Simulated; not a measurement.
# H8N2Si2: rigid torsion scan

A script is to give a rigid torsion scan; the system is H8N2Si2. SMILES: N[SiH](N)[SiH3].

Program: an electronic-structure code through its Python package. The levels of theory stand in the script. These are calculated values, not measurements.

## Step 1: The structure

Bond lengths: N1–Si2 1.621 Å, Si2–N3 1.679 Å, Si2–Si4 2.306 Å, N1–H5 1.040 Å, N1–H6 1.033 Å, Si2–H7 1.497 Å, N3–H8 1.068 Å, N3–H9 1.047 Å, Si4–H10 1.472 Å, Si4–H11 1.573 Å, Si4–H12 1.455 Å. Angles (14 of 18 angles, heavy atoms first): N1–Si2–N3 94.3°, N1–Si2–Si4 117.9°, N3–Si2–Si4 116.3°, N1–Si2–H7 108.8°, N3–Si2–H7 106.0°, Si4–Si2–H7 111.9°, Si2–N1–H5 112.4°, Si2–N1–H6 111.4°, Si2–N3–H8 108.7°, Si2–N3–H9 112.0°, Si2–Si4–H10 112.1°, Si2–Si4–H11 108.6°, Si2–Si4–H12 111.8°, H5–N1–H6 101.4°.

No structure file is read: the coordinates are typed or built in the script.

## Step 2: The script

h8n2si2.py

```python
import dft as az
from ase import Atoms

atoms = Atoms(["N", "Si", "N", "Si", "H", "H", "H", "H", "H", "H", "H", "H"], positions=[
    (-1.088, 1.2702, -0.5396),
    (0.2284, 0.3767, -0.2296),
    (0.3156, 0.8368, 1.383),
    (0.1144, -1.8899, -0.6396),
    (-0.9021, 2.2906, -0.464),
    (-1.8114, 1.1397, 0.1857),
    (1.4075, 1.0077, -0.9019),
    (1.1383, 0.3318, 1.8392),
    (0.6381, 1.8266, 1.4916),
    (-0.07, -2.1844, -2.0698),
    (-1.1608, -2.4667, 0.0782),
    (1.267, -2.5943, -0.0991),
])

first = (
    az.Crystal.molecule_from_ase(atoms).calculation()
    .basis(gaussian="def2-SVP")
    .functional("pbe0")
    .relax(force_tolerance=0.02, max_steps=80)
)
atoms.positions = first.run(threads=1, pin="off").report["positions_ang"]

start = atoms.get_dihedral(0, 1, 3, 9)
energies = {}
for turn in range(0, 121, 15):
    turned = atoms.copy()
    turned.set_dihedral(0, 1, 3, 9, start + turn, indices=[3, 9, 10, 11])
    calc = (
        az.Crystal.molecule_from_ase(turned).calculation()
        .basis(gaussian="def2-SVP")
        .correlation("mp2")
    )
    energies[round((start + turn) % 360)] = calc.run(threads=1, pin="off").report["free_energy_ev"]
floor = min(energies.values())
print("dihedral N0-Si1-Si3-H9 (deg)   E - E(min) (eV)")
for angle, e in sorted(energies.items()):
    print(f"{angle:8d} {(e - floor):14.3f}  " + "#" * int(30 * (e - floor) / max(max(energies.values()) - floor, 1e-9)))
```

## Step 3: The input behind the calls

The package turns the script's settings into the engine's input (first run):

```yaml
crystal:
  periodic: [false, false, false]
  atoms:
    - { symbol: "N", position_ang: [-1.088, 1.2702, -0.5396] }
    - { symbol: Si, position_ang: [0.2284, 0.3767, -0.2296] }
    - { symbol: "N", position_ang: [0.3156, 0.8368, 1.383] }
    - { symbol: Si, position_ang: [0.1144, -1.8899, -0.6396] }
    - { symbol: H, position_ang: [-0.9021, 2.2906, -0.464] }
    - { symbol: H, position_ang: [-1.8114, 1.1397, 0.1857] }
    - { symbol: H, position_ang: [1.4075, 1.0077, -0.9019] }
    - { symbol: H, position_ang: [1.1383, 0.3318, 1.8392] }
    - { symbol: H, position_ang: [0.6381, 1.8266, 1.4916] }
    - { symbol: H, position_ang: [-0.07, -2.1844, -2.0698] }
    - { symbol: H, position_ang: [-1.1608, -2.4667, 0.0782] }
    - { symbol: H, position_ang: [1.267, -2.5943, -0.0991] }
basis:
  gaussian:
    orbitals: def2-SVP
hamiltonian:
  xc: pbe0
relax:
  f_tol: 0.02
  max_steps: 80
```

## Step 4: Launch

On the command line:

```console
$ python h8n2si2.py
```

Standard output:

```text
dihedral N0-Si1-Si3-H9 (deg)   E - E(min) (eV)
      70          0.000
      85          0.009  #####
     100          0.027  ################
     115          0.045  ##########################
     130          0.050  ##############################
     145          0.042  ########################
     160          0.024  ##############
     175          0.008  #####
     190          0.003  #
```

It took 70 s on 1 thread of Arm Neoverse V2, shared host; peak memory 0.29 GiB.

## Step 5: How the relaxation of run 0 went

Relaxation path:

| step | energy from step 1 (eV) | largest force component (eV/Å) |
| --- | --- | --- |
| 1 | 0.0000 | 4.5204 |
| 2 | -0.9914 | 1.6144 |
| 3 | -1.1966 | 0.5422 |
| 4 | -1.0903 | 1.0523 |
| 5 | -1.2497 | 0.1860 |
| 6 | -1.2643 | 0.1887 |
| 7 | -1.2707 | 0.2724 |
| 8 | -1.2758 | 0.2790 |
| 9 | -1.2812 | 0.3987 |
| 10 | -1.2897 | 0.1750 |
| 11 | -1.2951 | 0.0479 |
| 12 | -1.2956 | 0.0066 |

Step 1 is the start. Step 4 was tried and not accepted.

Before: Bond lengths: N1–Si2 1.621 Å, Si2–N3 1.679 Å, Si2–Si4 2.306 Å, N1–H5 1.040 Å, N1–H6 1.033 Å, Si2–H7 1.497 Å, N3–H8 1.068 Å, N3–H9 1.047 Å, Si4–H10 1.472 Å, Si4–H11 1.573 Å, Si4–H12 1.455 Å. Angles (14 of 18 angles, heavy atoms first): N1–Si2–N3 94.3°, N1–Si2–Si4 117.9°, N3–Si2–Si4 116.3°, N1–Si2–H7 108.8°, N3–Si2–H7 106.0°, Si4–Si2–H7 111.9°, Si2–N1–H5 112.4°, Si2–N1–H6 111.4°, Si2–N3–H8 108.7°, Si2–N3–H9 112.0°, Si2–Si4–H10 112.1°, Si2–Si4–H11 108.6°, Si2–Si4–H12 111.8°, H5–N1–H6 101.4°.

After: Bond lengths: N1–Si2 1.729 Å, Si2–N3 1.729 Å, Si2–Si4 2.360 Å, N1–H5 1.013 Å, N1–H6 1.014 Å, Si2–H7 1.504 Å, N3–H8 1.013 Å, N3–H9 1.015 Å, Si4–H10 1.499 Å, Si4–H11 1.499 Å, Si4–H12 1.501 Å. Angles (14 of 18 angles, heavy atoms first): N1–Si2–N3 107.7°, N1–Si2–Si4 115.4°, N3–Si2–Si4 105.2°, N1–Si2–H7 103.2°, N3–Si2–H7 117.3°, Si4–Si2–H7 108.3°, Si2–N1–H5 119.9°, Si2–N1–H6 121.0°, Si2–N3–H8 120.8°, Si2–N3–H9 119.6°, Si2–Si4–H10 110.7°, Si2–Si4–H11 110.6°, Si2–Si4–H12 112.8°, H5–N1–H6 111.7°.

Run 0 is this relaxation; the runs after it count from 1.

## Step 6: The runs side by side

The 9 runs, in the order started:

```
run  turn (°)  energy from run 1 (eV)  iterations in all  CPU time (s)
  1         0                  0.0000                 11           1.5
  2        15                  0.0089                 11           1.4
  3        30                  0.0275                 11           1.4
  4        45                  0.0445                 11           1.5
  5        60                  0.0501                 11           1.5
  6        75                  0.0415                 11           1.5
  7        90                  0.0244                 11           1.4
  8       105                  0.0084                 11           1.4
  9       120                  0.0030                 11           1.4
```

## Step 7: Results

| quantity | value |
| --- | --- |
| runs compared | 9 |
| range of energy | 0.050 eV |
| lowest point, turn (°) | 0 |

**Reading.** The lowest point lies at a turn of 0°, the highest 0.050 eV (4.8 kJ/mol) above it at 60°. The grid can miss the true lowest and highest points, and the rest of the molecule is held rigid. Run 0: After 10 moves the largest shift is 0.989 Å, of atom 5 (H). So large a move can change the bonding: the results belong to the relaxed structure. The scan is rigid and the energies are electronic, in a modest basis. With rigid groups the curve can differ much from the relaxed path, the start wasn't checked as a minimum of this torsion, and equivalent turns needn't return to the same energy. The start is relaxed with a density functional and scanned with the wavefunction method, so it isn't exactly that method's minimum.
